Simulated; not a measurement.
**C2H6AlBSi: energies of removing a hydrogen from a Python script**

Aim: energies of removing a hydrogen, for C2H6AlBSi, run from a script. SMILES: [SiH3][C]1=C[BH][AlH]1.

Computed with the Python package of the program. Level of theory: r2SCAN/def2-TZVP.

**1. The structure**

Bond lengths: Si1–C2 1.801 Å, C2–C3 1.337 Å, C3–B4 1.658 Å, C2–Al5 1.942 Å, B4–Al5 1.975 Å, Si1–H6 1.492 Å, Si1–H7 1.510 Å, Si1–H8 1.411 Å, C3–H9 1.149 Å, B4–H10 1.105 Å, Al5–H11 1.564 Å. Angles (14 of 18 angles, heavy atoms first): Si1–C2–C3 131.1°, Si1–C2–Al5 130.7°, C3–C2–Al5 97.8°, C2–C3–B4 101.9°, C3–B4–Al5 86.7°, C2–Al5–B4 73.2°, C2–Si1–H6 110.6°, C2–Si1–H7 107.9°, C2–Si1–H8 111.5°, C2–C3–H9 132.5°, B4–C3–H9 125.5°, C3–B4–H10 137.1°, Al5–B4–H10 136.1°, C2–Al5–H11 141.7°.

No structure file is read: the coordinates are typed or built in the script.

**2. Script**

Input file c2h6albsi_bde.py:

```python
import dft as az

BASIS = "def2-TZVP"
XC = "r2scan"


def single_point(molecule, charge=0, unpaired=0):
    calc = molecule.calculation().basis(gaussian=BASIS).functional(XC)
    if charge:
        calc = calc.charge(charge)
    if unpaired:
        calc = calc.spin("collinear", total=unpaired)
    return calc.run().report["free_energy_ev"]

def without(molecule, index):
    rest = az.Crystal.molecule()
    for i, site in enumerate(molecule.cartesian_sites):
        if i != index:
            rest = rest.atom(site.symbol, site.position_ang)
    return rest

mol = (
    az.Crystal.molecule()
    .atom("Si", (-1.733, -0.1198, 0.7975))
    .atom("C", (-0.0745, 0.0207, 0.1101))
    .atom("C", (1.1229, 0.0581, 0.704))
    .atom("B", (2.1469, 0.1575, -0.5956))
    .atom("Al", (0.5448, -0.0627, -1.7287))
    .atom("H", (-1.8382, 0.6418, 2.0756))
    .atom("H", (-2.6888, 0.5577, -0.1547))
    .atom("H", (-2.1108, -1.4687, 0.9673))
    .atom("H", (1.4417, 0.081, 1.8072))
    .atom("H", (3.2363, 0.2362, -0.7643))
    .atom("H", (0.0181, -0.1589, -3.1977))
)

whole = single_point(mol, 0)
hydrogen = single_point(az.Crystal.molecule().atom("H", (0, 0, 0)), 0, 1)
print(f"E(molecule) = {whole:.5f} eV, E(H) = {hydrogen:.5f} eV")
for index in [7, 8, 9]:
    radical = single_point(without(mol, index), 0, 1)
    print(f"H{index}: homolysis {96.485332 * (radical + hydrogen - whole):.1f} kJ/mol")
    anion = single_point(without(mol, index), -1)
    print(f"H{index}: loss of a proton {96.485332 * (anion - whole):.1f} kJ/mol")
```

**3. The input behind the calls**

The package turns the script's settings into the engine's input (first run):

```yaml
crystal:
  periodic: [false, false, false]
  atoms:
    - { symbol: Si, position_ang: [-1.733, -0.1198, 0.7975] }
    - { symbol: C, position_ang: [-0.0745, 0.0207, 0.1101] }
    - { symbol: C, position_ang: [1.1229, 0.0581, 0.704] }
    - { symbol: B, position_ang: [2.1469, 0.1575, -0.5956] }
    - { symbol: Al, position_ang: [0.5448, -0.0627, -1.7287] }
    - { symbol: H, position_ang: [-1.8382, 0.6418, 2.0756] }
    - { symbol: H, position_ang: [-2.6888, 0.5577, -0.1547] }
    - { symbol: H, position_ang: [-2.1108, -1.4687, 0.9673] }
    - { symbol: H, position_ang: [1.4417, 0.081, 1.8072] }
    - { symbol: H, position_ang: [3.2363, 0.2362, -0.7643] }
    - { symbol: H, position_ang: [0.0181, -0.1589, -3.1977] }
basis:
  gaussian:
    orbitals: def2-TZVP
hamiltonian:
  xc: r2scan
```

**4. The run**

Launch:

```console
$ python c2h6albsi_bde.py
```

The log of the run:

```text
E(molecule) = -17317.25242 eV, E(H) = -13.60370 eV
H7: homolysis 358.7 kJ/mol
H7: loss of a proton 1499.5 kJ/mol
H8: homolysis 414.2 kJ/mol
H8: loss of a proton 1635.8 kJ/mol
H9: homolysis 397.8 kJ/mol
H9: loss of a proton 1697.4 kJ/mol
```

Run time: 6 min. Hardware: 1 thread of Arm Neoverse N1, shared host; peak memory 0.61 GiB.

**5. What changed from run to run**

The engine's inputs for some of the other runs:

Run 2, against run 1:

```diff
@@ -4,11 +4 @@
-    - { symbol: Si, position_ang: [-1.733, -0.1198, 0.7975] }
-    - { symbol: C, position_ang: [-0.0745, 0.0207, 0.1101] }
-    - { symbol: C, position_ang: [1.1229, 0.0581, 0.704] }
-    - { symbol: B, position_ang: [2.1469, 0.1575, -0.5956] }
-    - { symbol: Al, position_ang: [0.5448, -0.0627, -1.7287] }
-    - { symbol: H, position_ang: [-1.8382, 0.6418, 2.0756] }
-    - { symbol: H, position_ang: [-2.6888, 0.5577, -0.1547] }
-    - { symbol: H, position_ang: [-2.1108, -1.4687, 0.9673] }
-    - { symbol: H, position_ang: [1.4417, 0.081, 1.8072] }
-    - { symbol: H, position_ang: [3.2363, 0.2362, -0.7643] }
-    - { symbol: H, position_ang: [0.0181, -0.1589, -3.1977] }
+    - { symbol: H, position_ang: [0.0, 0.0, 0.0] }
@@ -19,0 +10,3 @@
+magnetization:
+  spin_polarized: true
+  initial_magnetization: 1.0
```

Run 5, against run 1:

```diff
@@ -12 +11,0 @@
-    - { symbol: H, position_ang: [1.4417, 0.081, 1.8072] }
@@ -19,0 +19,3 @@
+magnetization:
+  spin_polarized: true
+  initial_magnetization: 1.0
```

Run 6, against run 1:

```diff
@@ -12 +11,0 @@
-    - { symbol: H, position_ang: [1.4417, 0.081, 1.8072] }
@@ -19,0 +19 @@
+total_charge: -1.0
```

**6. What the script built**

Run 8 starts from these 10 atoms:

```xyz
10

Si   -1.733   -0.120    0.797
C    -0.074    0.021    0.110
C     1.123    0.058    0.704
B     2.147    0.158   -0.596
Al    0.545   -0.063   -1.729
H    -1.838    0.642    2.076
H    -2.689    0.558   -0.155
H    -2.111   -1.469    0.967
H     1.442    0.081    1.807
H     0.018   -0.159   -3.198
```

**7. What each run gave**

The 8 runs, in the order started:

```csv
run,system,unpaired or total moment,energy (eV),<S²>,SCF cycles,CPU time (s)
1,C2H6AlBSi,not set,-17317.2524,0.00,18,22
2,H,1,-13.6037,0.75,8,0.47
3,C2H5AlBSi,1,-17299.9309,0.77,40,69
4,"C2H5AlBSi, charge -1",not set,-17301.7116,0.00,23,24
5,C2H5AlBSi,1,-17299.3557,0.76,43,72
6,"C2H5AlBSi, charge -1",not set,-17300.2980,0.00,43,40
7,C2H5AlBSi,1,-17299.5255,0.76,52,85
8,"C2H5AlBSi, charge -1",not set,-17299.6604,0.00,44,43
```

Totals carry meaning only in balanced differences at one level of theory.

**8. Summary of results**

| quantity | value |
| --- | --- |
| weakest bond to hydrogen among those tried (homolysis) | H7 (counted from 0), 358.7 kJ/mol |
| easiest loss of a proton among those tried | H7, 1499.5 kJ/mol |
| runs compared | 8 |

The fragments aren't relaxed and zero-point energy is left out, so these aren't bond dissociation enthalpies. Losing a bare proton in the gas phase costs far more than homolysis, as charges must be parted. In CPU time, run 7 cost about 200 times as much as run 2. Reading the output:
- The geometry is a force-field or estimated start, not a minimum of this method, and the basis set is short of its limit. All parts are taken at fixed geometry, without zero-point energy.
- Anions want diffuse functions, which this basis lacks.
